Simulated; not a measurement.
# Cl- + ClCl (Cl₃−): an exchange reaction of three atoms

How does the energy of Cl- + ClCl (the system Cl + Cl₂), charge −1 change over two coordinates at once? A grid of runs gives the map.

Method: RKS PBE0-D4/def2-SVPD; program: unnamed code.

## Step 1: The part Cl− alone

input.yaml reads:

```yaml
crystal:
  periodic: [false, false, false]
  atoms:
    - { symbol: Cl, position_ang: [0.0, 0.0, 0.0] }
total_charge: -1
basis:
  gaussian: { orbitals: def2-SVPD }
hamiltonian:
  xc: pbe0
```

The run is started by

```bash
> dft run input.yaml --threads 1 --pin off --max-ram 2560MiB --backend cpu --events-out ev --progress --plain --runs-dir out
```

Output:

```text
Warning: RAYON_NUM_THREADS=1 ignored (pool sized by the plan → 1); use --threads N
Engine: dft, aarch64-unknown-linux-gnu
Functional definition: PBE0
  parameter a = 0.25
  parameter kappa = 0.804
  parameter beta = 0.06672455060314922
  exchange = (1 - a)*pbe_x(kappa = kappa, mu = beta*pi^2/3) + a*exact_x
  correlation = pbe_c(beta = beta)
241 factors; their error is unknown
mean field evaluation 1: about -12514.4560 eV, gradient 2.8e1 eV
mean field evaluation 2: about -12514.5156 eV, gradient 2.9e1 eV
mean field evaluation 4: about -12516.6743 eV, gradient 1.3e-1 eV
mean field evaluation 8: about -12516.7547 eV, gradient 1.6e-4 eV
mean field -12516.75470856 eV, -459.9822513785 hartree, gradient 1.4e-6 eV, S^2 0.000000; 0 other end points of the search recorded, 0 dependent functions left out
reference -12516.75472559 eV, -459.9822520042 hartree; 9, 9 occupied and 18, 18 virtual orbitals, 241 factors
Total energy: -12516.75472559 eV, -459.9822520042 hartree
```

Wall time 0.17 s (1 thread of Arm Neoverse V1, shared host); peak memory 0.062 GiB.

## Step 2: Reference: Cl2 by itself

input.yaml reads:

```yaml
crystal:
  periodic: [false, false, false]
  atoms:
    - { symbol: Cl, position_ang: [0.0, 0.0, 0.0] }
    - { symbol: Cl, position_ang: [2.04, 0.0, 0.0] }
basis:
  gaussian: { orbitals: def2-SVPD }
hamiltonian:
  xc: pbe0
  dispersion: d4
output:
  forces: true
relax:
  f_tol: 0.003
  max_steps: 120
```

The run is started by

```bash
> dft run input.yaml --threads 1 --pin off --max-ram 2560MiB --backend cpu --events-out ev --progress --plain --runs-dir out
```

Output, shortened:

```text
Warning: RAYON_NUM_THREADS=1 ignored (pool sized by the plan → 1); use --threads N
[...]
[... 1 set-up line as earlier in the session ...]
[...]
529 factors; integrals over basis functions are off by at most 1.3e-4 eV
[...]
mean field -25028.34625836 eV, -919.7747601724 hartree, gradient 2.7e-5 eV, S^2 0.000000; 0 other end points of the search recorded, 0 dependent functions left out
[...]
reference -25028.34629120 eV, -919.7747613790 hartree; 17, 17 occupied and 37, 37 virtual orbitals, 529 factors
relax step   1: F+E_penalty+E_count = -25028.37120685 eV  Δ(F+E_penalty+E_count) = +0.000e0 eV  max|allowed force component| = 1.910e-1 eV/Å  Δτ_max = 0.0000 Å  (22 SCF iters, accepted)
[...]
relax step   2: F+E_penalty+E_count = -25028.37226848 eV  Δ(F+E_penalty+E_count) = -1.062e-3 eV  max|allowed force component| = 4.098e-3 eV/Å  Δτ_max = 0.0054 Å  (27 SCF iters, accepted)
[...]
relax step   3: F+E_penalty+E_count = -25028.37226895 eV  Δ(F+E_penalty+E_count) = -4.727e-7 eV  max|allowed force component| = 5.338e-5 eV/Å  Δτ_max = 0.0001 Å  (17 SCF iters, accepted)
529 factors; integrals over basis functions are off by at most 1.4e-4 eV
[...]
mean field -25028.34731127 eV, -919.7747988662 hartree, gradient 2.2e-5 eV, S^2 0.000000; 1 other end points of the search recorded, 0 dependent functions left out
[...]
reference -25028.34734406 eV, -919.7748000712 hartree; 17, 17 occupied and 37, 37 virtual orbitals, 529 factors
Total energy: -25028.37230174 eV, -919.7757172490 hartree
Atom 0 at     0.005515    -0.000000     0.000000 Å, force    -0.000053    -0.000000    -0.000000 eV/Å
Atom 1 at     2.034485     0.000000    -0.000000 Å, force     0.000053     0.000000     0.000000 eV/Å
Dipole moment:     0.000000     0.000000    -0.000000 e Å
```

Wall time 3.1 s (1 thread of Arm Neoverse V1, shared host); peak memory 0.094 GiB.

Energy and force along the way:

| step | energy from step 1 (eV) | largest force component (eV/Å) |
| --- | --- | --- |
| 1 | 0.0000 | 0.1910 |
| 2 | -0.0011 | 0.0041 |
| 3 | -0.0011 | 0.0001 |

The bond:

| bond | before (Å) | after (Å) | change (Å) |
| --- | --- | --- | --- |
| Cl1–Cl2 | 2.040 | 2.029 | -0.011 |

## Step 3: The grid

First coordinate, distance Cl1–Cl2: 17 values from 1.632 to 3.632 Å. Second coordinate, distance Cl2–Cl3: 17 values from 1.632 to 3.632 Å.

Nothing else is relaxed (the angle Cl1–Cl2–Cl3 is fixed at 180 degrees). Energies count from Cl with charge -1 far from the relaxed ClCl (each part in its own basis).

Below, 2 of the grid's runs; all are launched alike.

## Step 4: The run at distance Cl1–Cl2 = 2.073 Å, distance Cl2–Cl3 = 1.859 Å

input.yaml reads:

```yaml
crystal:
  periodic: [false, false, false]
  atoms:
    - { symbol: Cl, position_ang: [-2.073, 0.0, 0.0] }
    - { symbol: Cl, position_ang: [0.0, 0.0, 0.0] }
    - { symbol: Cl, position_ang: [1.859, 0.0, 0.0] }
total_charge: -1
basis:
  gaussian: { orbitals: def2-SVPD }
hamiltonian:
  xc: pbe0
  dispersion: d4
output:
  forces: true
```

The run is started by

```bash
> dft run input.yaml --threads 1 --pin off --max-ram 2560MiB --backend cpu --events-out ev --progress --plain --runs-dir out
```

Output, shortened:

```text
Warning: RAYON_NUM_THREADS=1 ignored (pool sized by the plan → 1); use --threads N
[...]
[... 1 set-up line as earlier in the session ...]
[...]
735 factors; integrals over basis functions are off by at most 1.2e-3 eV
[...]
mean field -37544.15571182 eV, -1379.7222740665 hartree, gradient 3.1e-5 eV, S^2 0.000000; 0 other end points of the search recorded, 0 dependent functions left out
[...]
reference -37544.15573869 eV, -1379.7222750540 hartree; 26, 26 occupied and 55, 55 virtual orbitals, 735 factors
Total energy: -37544.22603248 eV, -1379.7248583032 hartree
Atom 0 at    -2.073000     0.000000     0.000000 Å, force    -5.751462     0.000000    -0.000000 eV/Å
Atom 1 at     0.000000     0.000000     0.000000 Å, force    -4.186659    -0.000000     0.000000 eV/Å
Atom 2 at     1.859000     0.000000     0.000000 Å, force     9.938121     0.000000    -0.000000 eV/Å
Dipole moment:     0.425668    -0.000000    -0.000000 e Å
```

Run time: 2 s. Hardware: 1 thread of Arm Neoverse V1, shared host; peak memory 0.14 GiB.

On the map this point reads 0.90 eV.

## Step 5: Grid point distance Cl1–Cl2 = 2.315 Å, distance Cl2–Cl3 = 2.315 Å

input.yaml reads:

```yaml
crystal:
  periodic: [false, false, false]
  atoms:
    - { symbol: Cl, position_ang: [-2.315, 0.0, 0.0] }
    - { symbol: Cl, position_ang: [0.0, 0.0, 0.0] }
    - { symbol: Cl, position_ang: [2.315, 0.0, 0.0] }
total_charge: -1
basis:
  gaussian: { orbitals: def2-SVPD }
hamiltonian:
  xc: pbe0
  dispersion: d4
output:
  forces: true
```

The run is started by

```bash
> dft run input.yaml --threads 1 --pin off --max-ram 2560MiB --backend cpu --events-out ev --progress --plain --runs-dir out
```

Output, shortened:

```text
Warning: RAYON_NUM_THREADS=1 ignored (pool sized by the plan → 1); use --threads N
[...]
[... 1 set-up line as earlier in the session ...]
[...]
735 factors; integrals over basis functions are off by at most 5.4e-4 eV
[...]
mean field -37546.58080707 eV, -1379.8113946732 hartree, gradient 2.9e-5 eV, S^2 0.000000; 0 other end points of the search recorded, 0 dependent functions left out
[...]
reference -37546.58083391 eV, -1379.8113956598 hartree; 26, 26 occupied and 55, 55 virtual orbitals, 735 factors
Total energy: -37546.64278809 eV, -1379.8136724336 hartree
Atom 0 at    -2.315000     0.000000     0.000000 Å, force    -0.357280    -0.000000    -0.000000 eV/Å
Atom 1 at     0.000000     0.000000     0.000000 Å, force     0.000000     0.000000     0.000000 eV/Å
Atom 2 at     2.315000     0.000000     0.000000 Å, force     0.357280    -0.000000    -0.000000 eV/Å
Dipole moment:    -0.000000    -0.000000     0.000000 e Å
```

It took 2.1 s on 1 thread of Arm Neoverse V1, shared host; peak memory 0.14 GiB.

On the map this point reads −1.52 eV.

## Step 6: Energy over the grid

153 points were computed, 136 more follow by symmetry. Energies in eV, from Cl with charge -1 far from the relaxed ClCl (each part in its own basis); the table lists every other line.

```tsv
distance Cl2–Cl3 (Å) ↓, distance Cl1–Cl2 (Å) →	1.632	1.766	1.962	2.191	2.444	2.718	3.008	3.313	3.632
3.632	2.63	0.65	−0.42	−0.57	−0.28	0.20	0.69	1.09	1.37
3.313	2.57	0.56	−0.57	−0.78	−0.52	−0.06	0.42	0.81	1.09
3.008	2.53	0.47	−0.75	−1.04	−0.84	−0.41	0.04	0.42	0.69
2.718	2.60	0.46	−0.89	−1.30	−1.19	−0.83	−0.41	−0.06	0.20
2.444	2.94	0.68	−0.86	−1.45	−1.47	−1.19	−0.84	−0.52	−0.28
2.191	3.82	1.38	−0.41	−1.25	−1.45	−1.30	−1.04	−0.78	−0.57
1.962	5.57	2.88	0.74	−0.41	−0.86	−0.89	−0.75	−0.57	−0.42
1.766	8.39	5.42	2.88	1.38	0.68	0.46	0.47	0.56	0.65
1.632	11.57	8.39	5.57	3.82	2.94	2.60	2.53	2.57	2.63
```

The largest force on an atom (eV/Å) at each point:

```
distance Cl2–Cl3 (Å) ↓, distance Cl1–Cl2 (Å) →  1.632  1.766  1.962  2.191  2.444  2.718  3.008  3.313  3.632
                                         3.632   21.1   10.1    2.8    0.5    1.6    1.8    1.5    1.1    0.7
                                         3.313   21.2   10.4    3.2    0.7    1.5    1.8    1.5    1.1    1.1
                                         3.008   21.4   10.7    3.7    0.9    1.3    1.7    1.4    1.5    1.5
                                         2.718   21.9   11.1    4.1    1.2    1.2    1.5    1.7    1.8    1.8
                                         2.444   22.7   12.1    4.6    1.1    0.6    1.2    1.3    1.5    1.6
                                         2.191   24.0   13.5    5.9    1.9    1.1    1.2    0.9    0.7    0.5
                                         1.962   25.8   15.3    7.5    5.9    4.6    4.1    3.7    3.2    2.8
                                         1.766   27.8   17.5   15.3   13.5   12.1   11.1   10.7   10.4   10.1
                                         1.632   29.3   27.8   25.8   24.0   22.7   21.9   21.4   21.2   21.1
```

## Step 7: Summary of results

| quantity | value |
| --- | --- |
| lowest point | distance Cl1–Cl2 = 2.315 Å, distance Cl2–Cl3 = 2.315 Å, −1.52 eV |
| highest computed point | distance Cl1–Cl2 = 1.632 Å, distance Cl2–Cl3 = 1.632 Å, 13.08 eV above the lowest |
| largest force on an atom (eV/Å) | 0.4 at distance Cl1–Cl2 = 2.315 Å, distance Cl2–Cl3 = 2.315 Å to 29.3 at distance Cl1–Cl2 = 1.632 Å, distance Cl2–Cl3 = 1.632 Å; 0.4 at the lowest point |
| time for the whole task | 8.2 min on 1 thread, shared host |

The lowest computed point is at distance Cl1–Cl2 = 2.315 Å, distance Cl2–Cl3 = 2.315 Å, −1.52 eV from Cl with charge -1 far from the relaxed ClCl (each part in its own basis). It is the only kind of minimum in the scanned range. The highest computed point, distance Cl1–Cl2 = 1.632 Å, distance Cl2–Cl3 = 1.632 Å, lies 13.08 eV above the lowest. Round the minimum the valley is somewhat tilted: raising distance Cl1–Cl2 shifts the best value of distance Cl2–Cl3 downwards (coupling k₁₂/√(k₁₁k₂₂) about 0.4). 
